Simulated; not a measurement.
**PtSeO (2H monolayer (Janus) type, one sheet): from bands to localised orbitals**

Aim: build maximally localised Wannier functions for PtSeO (2H monolayer (Janus) type, one sheet) from several sets of trial orbitals, and check spreads and centres, and how well the models interpolate the bands. The runs, in order: PBE, anion s p, 6×6×1; PBE, anion s p, 12×12×1; PBE, anion p, 6×6×1; PBE, metal d and anion p, 6×6×1; PBE, metal d and anion p, disentangled, 6×6×1; PBE, metal d, 6×6×1; r2SCAN, anion s p, 6×6×1 (level, trial orbitals, Wannier mesh).

Program: an electronic-structure code. Level of theory: plane waves, PAW. These are calculated values, not measurements.

## (1) The structure to begin with

Symmetry: P3m1, No. 156, trigonal system. Conventional cell: a = 3.907 Å, b = 3.907 Å, c = 29.706 Å, α = 90.00°, β = 90.00°, γ = 120.00°. Pt (site symmetry 3m) has 3 Se at 2.41 Å and 3 O at 2.45 Å as nearest neighbours. Around O (site symmetry 3m) lie 1 Se at 1.81 Å and 3 Pt at 2.45 Å. Se (site symmetry 3m) has 1 O at 1.81 Å and 3 Pt at 2.41 Å as nearest neighbours.

Coordinates:

```cif
data_structure
_symmetry_space_group_name_H-M 'P 1'
_symmetry_Int_Tables_number 1
_cell_length_a 3.9073
_cell_length_b 3.9073
_cell_length_c 29.7060
_cell_angle_alpha 90.000
_cell_angle_beta 90.000
_cell_angle_gamma 120.000
_cell_volume 392.77
loop_
_atom_site_label
_atom_site_type_symbol
_atom_site_fract_x
_atom_site_fract_y
_atom_site_fract_z
_atom_site_occupancy
Pt1 Pt 0.33333 0.66667 0.30178 1
O1 O 0.66667 0.33333 0.33402 1
Se1 Se 0.66667 0.33333 0.27311 1
```

The cell was relaxed beforehand with r2SCAN; those runs aren't shown. The cell holds one sheet and vacuum, and is periodic in the plane alone; ε, where given, is a mean over the whole height of the cell, so ε₂ and ε₁ − 1 scale inversely with that height and aren't the sheet's own values. No run includes spin-orbit coupling, which matters for Pt.

## (2) PBE, anion s p, 6×6×1

input.yaml

```yaml
crystal:
  lattice:
    - [3.9073339289, 0.0, 0.0]
    - [-1.9536669644, 3.3838504435, 0.0]
    - [0.0, 0.0, 29.7059848384]
  atoms:
    - { symbol: Pt, position: [0.3333333333, 0.6666666667, 0.3017785124] }
    - { symbol: O, position: [0.6666666667, 0.3333333333, 0.3340204386] }
    - { symbol: Se, position: [0.6666666667, 0.3333333333, 0.2731088044] }
  periodic: [true, true, false]
kpoints:
  mp_grid: { grid: [6, 6, 1] }
  band_path:
    path:
      - [0, 0, 0]
      - [0.5, 0, 0]
      - [0.3333333333333, 0.3333333333333, 0]
      - [0, 0, 0]
    npoints: 10
hamiltonian:
  xc: pbe
scf:
  occupations: { method: fixed }
  n_extra_bands: 6
output:
  forces: false
  stress: false
  eigenvalues: true
  wannier:
    kmesh: [6, 6, 1]
    projections: [{ species: O, l: s, shell: 2 }, { species: O, l: p, shell: 2 }]
    minimise: true
    write_hr: true
    conv_tol: 1.0e-08
    max_iter: 3000
  write_density: true
  write_potential: true
  elf: true
  volumetric_format: npy
```

Output:

```text
scf.n_extra_bands = 6 over 20 filled bands (N_el = 40.0): the run solves 26 bands
Engine: dft, x86_64-unknown-linux-gnu
Pseudopotentials: kind: paw
Pseudopotential: Pt, paw, valence charge 18, recommended cutoff 420 eV (normal), Pt.paw
Pseudopotential: O, paw, valence charge 6, recommended cutoff 420 eV (normal), O.paw
Pseudopotential: Se, paw, valence charge 16, recommended cutoff 420 eV (normal), Se.paw
Functional definition: PBE
  parameter kappa = 0.804
  parameter beta = 0.06672455060314922
  exchange = pbe_x(kappa = kappa, mu = beta*pi^2/3)
  correlation = pbe_c(beta = beta)
Crystal: 3 atoms, lattice volume = 392.768 Å³
Basis set: ecut = 420 eV, 7791 PW (Γ)
Bands: 26, of which v1, the nominal top of the filled ones, is band 20 counted from 1 (19 counted from 0)
Symmetry: 6 space group operations
Space group: P3m1 (ITA 156), of the structure as read, at distance tolerance 7.3e-5 Å
k-points: 7 of 36 (time reversal used)
Non-local potential: Pt, projectors of the file, l = 0: 3, l = 1: 2, l = 2: 2, l = 3: 1
Non-local potential: O, projectors of the file, l = 0: 2, l = 1: 2, l = 2: 1
Non-local potential: Se, projectors of the file, l = 0: 2, l = 1: 2, l = 2: 3, l = 3: 1
PAW form: soft (Blöchl's): semilocal exchange-correlation on the pseudo side does not see the compensation charge
PAW one-centre angular grid: Pt, 590 points (default); XC on 64 Gauss nodes
PAW one-centre angular grid: O, 110 points (default); XC on 64 Gauss nodes
PAW one-centre angular grid: Se, 590 points (default); XC on 64 Gauss nodes
Initial density: superposition of atomic densities (neutral atoms: chi_scale 0, normalization atom), corrected by the library's trained network
Initial wavefunctions: pseudopotential atomic-orbital guess
Functional: x = pbe(κ = 0.804, μ = 0.2195149727645171), c = pbe(β = 0.06672455060314922)
SCF iter   1: F=—  HF=-18556.307814 eV  |F-HF|=—  |Δ(HF+E_count)|=         —  Δρ=3.24e-3  dr2=3.79e-2  ethr=1.77e-3  ⟨swp⟩=7.1  Hψ=910  notcnv=0  defer=28
preconditioner: auto → Resta (q_TF=auto, 1.864 Å⁻¹)  ε∞=1.7  [insulator: Δε(μ)=1.332 eV  Ē_g=10.148 eV  n_scr=22 (ndim 8)  ℏωp=8.8 eV  f_vac=0.831  ε∞_Penn≈1.7  vacuum switching on, ρ_ref=7.5e-3 e/Å³]
SCF iter   2: F=—  HF=-18556.315604 eV  |F-HF|=—  |Δ(HF+E_count)|=   7.79e-3  Δρ=2.16e-3  dr2=3.51e-2  ethr=9.47e-5  ⟨swp⟩=3.4  Hψ=431  notcnv=0  defer=28
SCF iter   3: F=—  HF=-18556.315436 eV  |F-HF|=—  |Δ(HF+E_count)|=   1.68e-4  Δρ=1.24e-3  dr2=1.18e-2  ethr=8.77e-5  ⟨swp⟩=3.3  Hψ=251  notcnv=0  defer=28
SCF iter   4: F=—  HF=-18556.316687 eV  |F-HF|=—  |Δ(HF+E_count)|=   1.25e-3  Δρ=8.26e-4  dr2=3.03e-3  ethr=2.96e-5  ⟨swp⟩=2.6  Hψ=250  notcnv=0  defer=28
SCF iter   5: F=—  HF=-18556.316823 eV  |F-HF|=—  |Δ(HF+E_count)|=   1.36e-4  Δρ=2.38e-4  dr2=2.19e-4  ethr=7.57e-6  ⟨swp⟩=2.9  Hψ=272  notcnv=0  defer=28
SCF iter   6: F=—  HF=-18556.316860 eV  |F-HF|=—  |Δ(HF+E_count)|=   3.66e-5  Δρ=6.57e-5  dr2=1.75e-5  ethr=5.47e-7  ⟨swp⟩=2.9  Hψ=316  notcnv=0  defer=28
SCF iter   7: F=—  HF=-18556.317150 eV  |F-HF|=—  |Δ(HF+E_count)|=   2.90e-4  Δρ=1.93e-5  dr2=1.40e-6  ethr=4.39e-8  ⟨swp⟩=2.9  Hψ=301  notcnv=0  defer=28
SCF iter   8: F=-18556.317151 eV  HF=-18556.317151 eV  |F-HF|=1.64e-7  |Δ(HF+E_count)|=   1.19e-6  Δρ=5.19e-6  dr2=7.12e-8  ethr=2.50e-10  ⟨swp⟩=19.9  Hψ=1302  notcnv=0
SCF 1 converged in 8 iterations: F = -18556.317151 eV  dr2 = 7.12e-8
NSCF: frozen V_eff on 31 k-points, pencils in batches of 32, up to order 116
NSCF: frozen V_eff on 10 k-points, pencils in batches of 32, up to order 104
the Wannier pass solved 10 of the 36 points of its mesh, and has the states at the others by symmetry: states obtained by the crystal's operations at points that were solved too leave a residual of 3.00e-13 eV (read by the count's bands and the next), within 8.33e-6 eV
WARN: The output density's exchange-correlation potential varies sharply where the density is thin. Do not read a vacuum level from v_tot or v_xc, or from such a field of the output density. On a cell that repeats whose density bears no net charge and no dipole along the vacuum's axis use v_es (v_loc + v_h of the components); under efield.dipole_correction with no amplitude use v_es + v_field, which holds any external_charges[].barrier, or the levels of the report's work_function block, which leave it out; under a non-zero efield.amplitude the vacuum is tilted and has no level; on a cell that repeats and bears such a dipole with no correction it is tilted too, and efield.dipole_correction with no amplitude gives each side of its ramp a level where efield: is served; in a cell that repeats whose density bears a net charge (total_charge, or a fill off its count) it is curved and has none; of a slab under crystal.periodic whose density bears no net charge use v_es, which has a level on each side, short of where the two are joined; of another it falls or rises all the way out and has none; of a slab beside external_charges read slab_vacuum_level instead, which it has where they leave it neutral. The grid or the basis barely resolves most such structure, and the values can differ between equally converged runs; as a rule a tighter scf.convergence.dr2_threshold does not remove it. Where the density itself ripples (under the LDA too) a higher basis.ecutwfc lessens it. The files hold the spikes' plane waves up to the density's cutoff. Files: v_tot_of_output_density and the like, and their columns of v_z.tsv (output.write_potential); v_xc_of_output_density and the like, and their columns of v_comp_z.tsv (output.write_potential_components). Measured: with its Gaussian average of σ = 0.25 Å subtracted twice, the exchange-correlation potential is over 0.1 eV at 1115 of the grid points where the equally averaged density (valence and model cores) is under 1e-3 e/Å³, and 0.873 eV at the most among them, at an averaged density of 5.7e-4 e/Å³. The input density's (outcome.potential() and, of a run that writes arrays, v_tot and v_xc) is over 0.1 eV, so measured, at 1138 points of its own thin density, 0.915 eV at the most. See output.write_potential in the manual, Limitations
SCF converged after 8 iterations
Free energy (F): -18556.317151 eV
Harris-Foulkes:  -18556.317151 eV  (|F-HF|=1.64e-7)
Internal energy: -18556.317151 eV  (E = F + TS)
E sigma→0 (E₀):  -18556.317151 eV
Fermi energy:    -5.200021 eV
--- Per-component energies (eV) ---
  E_band       = -1336.711315
  E_kinetic    = 929.085505
  E_local      = -76468.245762  (includes V_loc(G=0)·N_el)
  E_nonlocal   = -341.425835
  E_hartree    = 37573.221667
  E_xc         = -437.243297
  E_vxc        = -491.699395  (∫ρ·V_xc dr)
  E_paw        = -11526.388088  (= ΣΔE_a)
  E_vpaw       = -110.890121  (= ΣTr[D̂ρ^β])
  E_aug_tail   = 0.001832  (compensation charges beyond the density's cutoff)
  E_ewald      = 31714.676828
  E_smearing   = -0.000000  (= −TS)
  E_closure    = -0.000000  (closes the sum)
  Σ components = -18556.317151   (vs F -18556.317151, Δ=0.00e0)
--- Band table (eV; the first three rows and the last of 7) ---
  k-point 0: bands = ["-103.0527", "-57.3752", "-57.3752", "-57.2776", "-54.6220", "-54.6033", "-54.6033", "-54.5704", "-54.5704", "-24.9155", "-18.5370", "-11.4887", "-11.4887", "-10.8476", "-8.5884", "-8.5884", "-6.8749", "-5.6775", "-5.6775", "-5.4088", "-3.3215", "-3.3215", "-2.5018 (-2.5017°)", "-1.0061", "-0.3077", "0.2308"]
  k-point 1: bands = ["-103.0527", "-57.3759", "-57.3753", "-57.2775", "-54.6221", "-54.6037", "-54.6031", "-54.5713", "-54.5709", "-24.8652", "-18.4758", "-11.7055", "-11.2974", "-10.7145", "-8.7402", "-8.5460", "-6.8849", "-6.2634", "-5.7754", "-5.2000", "-3.8254", "-3.5697", "-1.9198 (-1.9199°)", "-0.6419", "0.0253", "0.7542"]
  k-point 2: bands = ["-103.0526", "-57.3773", "-57.3756", "-57.2772", "-54.6223", "-54.6047", "-54.6028", "-54.5730", "-54.5719", "-24.7648", "-18.3409", "-12.0083", "-10.8450", "-10.4567", "-8.9913", "-8.4833", "-7.2124", "-7.0405", "-6.3254", "-5.6604", "-3.6846", "-3.4953", "-0.9390 (-0.9390°)", "0.2169 (0.1990°)", "0.6669", "1.1670"]
  k-point 6: bands = ["-103.0526", "-57.3776", "-57.3765", "-57.2770", "-54.6224", "-54.6057", "-54.6023", "-54.5736", "-54.5734", "-24.6906", "-18.2299", "-11.7716", "-10.8464", "-10.2646", "-9.4580", "-8.2733", "-7.4974", "-7.1160", "-6.9161", "-6.8749", "-3.7250", "-2.2830", "-0.0741", "1.5473 (1.5473°)", "1.8959", "2.8669"]
  ° read free of the cell's end (the report's vacuum.weakly_bound_levels)
Wannier search: line search 1 of at most 3000: gauge-dependent spread (as the search counts it) 0.6236065 Å², largest recent change 3.9e-2 Å² and fall left 3.3e-3 Å² against conv_tol 1.0e-8 Å², 0 stops escaped
```

Wall time 48 s (1 × NVIDIA H100 80GB HBM3 with 2 threads of AMD EPYC 7R13 (Zen 3), shared host); peak host memory 1.1 GiB.

wannier.win names the bands that the functions span: 10, combinations of 12-20 (counted from 1; 20 are filled). Combinations are drawn from entangled bands, so such a model needn't follow any one band.

The head of wannier.spreads.toml:

```toml
omega_i_ang2 = 7.636956313756855
omega_d_ang2 = 0.00736281346881641
omega_od_ang2 = 0.23502921088799603
omega_total_ang2 = 7.879348338113667
least_projectability = 0.5821336774647329
b_vectors_match_mmn = true
n_iter = 22
converged = true
rejected_fitted_steps = 0
```

The functions (centres in Å, on-site energies from the top of the filled bands):

| n | x | y | z | spread (Å²) | on-site (eV) | nearest atoms | distance (Å) |
| --- | --- | --- | --- | --- | --- | --- | --- |
| 1 | 1.584 | 1.342 | 9.653 | 1.844 | -9.150 | O2 | 0.51 |
| 2 | 1.954 | 1.128 | 9.110 | 2.348 | -5.529 | O2 | 0.81 |
| 3 | 2.324 | 1.342 | 9.653 | 1.844 | -9.150 | O2 | 0.51 |
| 4 | 1.954 | 0.701 | 9.653 | 1.844 | -9.150 | O2 | 0.51 |

The largest hoppings ⟨m, 0|H|n, R⟩, one of each Hermitian pair (signs follow the phases of the functions):

| m | n | R | distance (Å) | t (eV) |
| --- | --- | --- | --- | --- |
| 1 | 3 | 0 0 0 | 0.74 | -5.041 |
| 1 | 4 | 0 0 0 | 0.74 | 5.041 |
| 3 | 4 | 0 0 0 | 0.74 | 5.041 |
| 1 | 2 | 0 0 0 | 0.69 | 1.258 |
| 2 | 3 | 0 0 0 | 0.69 | 1.258 |
| 2 | 4 | 0 0 0 | 0.69 | -1.258 |
| 3 | 4 | 1 1 0 | 3.17 | 0.173 |
| 3 | 1 | 1 0 0 | 3.17 | -0.173 |
| 1 | 4 | 0 1 0 | 3.17 | 0.173 |
| 3 | 3 | 1 0 0 | 3.91 | 0.125 |
| 4 | 4 | 1 1 0 | 3.91 | 0.125 |
| 1 | 1 | 0 1 0 | 3.91 | 0.125 |
| 4 | 4 | 0 1 0 | 3.91 | 0.125 |
| 1 | 1 | 1 0 0 | 3.91 | 0.125 |

Interpolated bands at the corners of the path, eV from the top of the filled bands:

| point | e1 | e2 | e3 | e4 |
| --- | --- | --- | --- | --- |
| Γ | -19.72 | -5.46 | -2.10 | -2.10 |
| M | -19.52 | -5.14 | -4.38 | -4.22 |
| K | -19.50 | -5.07 | -4.33 | -3.46 |
| Γ | -19.72 | -5.46 | -2.10 | -2.10 |

Along the path each interpolated band stays within 0.00, 0.20, 0.78, 0.80 eV of the nearest computed level, from the lowest band up.

Density in a lattice plane of the grid's cell (edges 3.91 and 29.71 Å, at 0.333 of the third edge), which holds O and Se.

Ten even steps from '0' (0.00 e/Å³) to '9' (3.00 e/Å³):
```
000000
000000
000000
000000
000000
000000
000000
000000
000000
000000
000000
000000
000292
111141
000162
000000
000000
000000
000000
000000
```
Columns run along the first of these edges and rows up along the second, over one cell in 6 and 20 even steps from the bottom left corner. Atoms in the plane (fractional): O at (0.67, 0.33), Se at (0.67, 0.27).

ELF in the same plane.

Ten even steps from ' ' (0.00) to '@' (0.83):
```
            
            
            
            
            
            
            
            
            
            
            
            
..  ..@@@@@@
--==--==##==
==..==@@@@@@
        ..  
            
            
            
            
```
Columns run along the first of these edges and rows up along the second, over one cell in 6 and 20 even steps from the bottom left corner. Atoms in the plane (fractional): O at (0.67, 0.33), Se at (0.67, 0.27).

Both are smooth fields of the valence electrons: close to the nuclei they are not physical.

Outside the cores ELF peaks at 0.86 beside Se, off the lines to its neighbours, 0.9 Å from Se; 0.86 beside O, off the lines to its neighbours, 0.5 Å from O.

(Continued in part 2 of 4.)
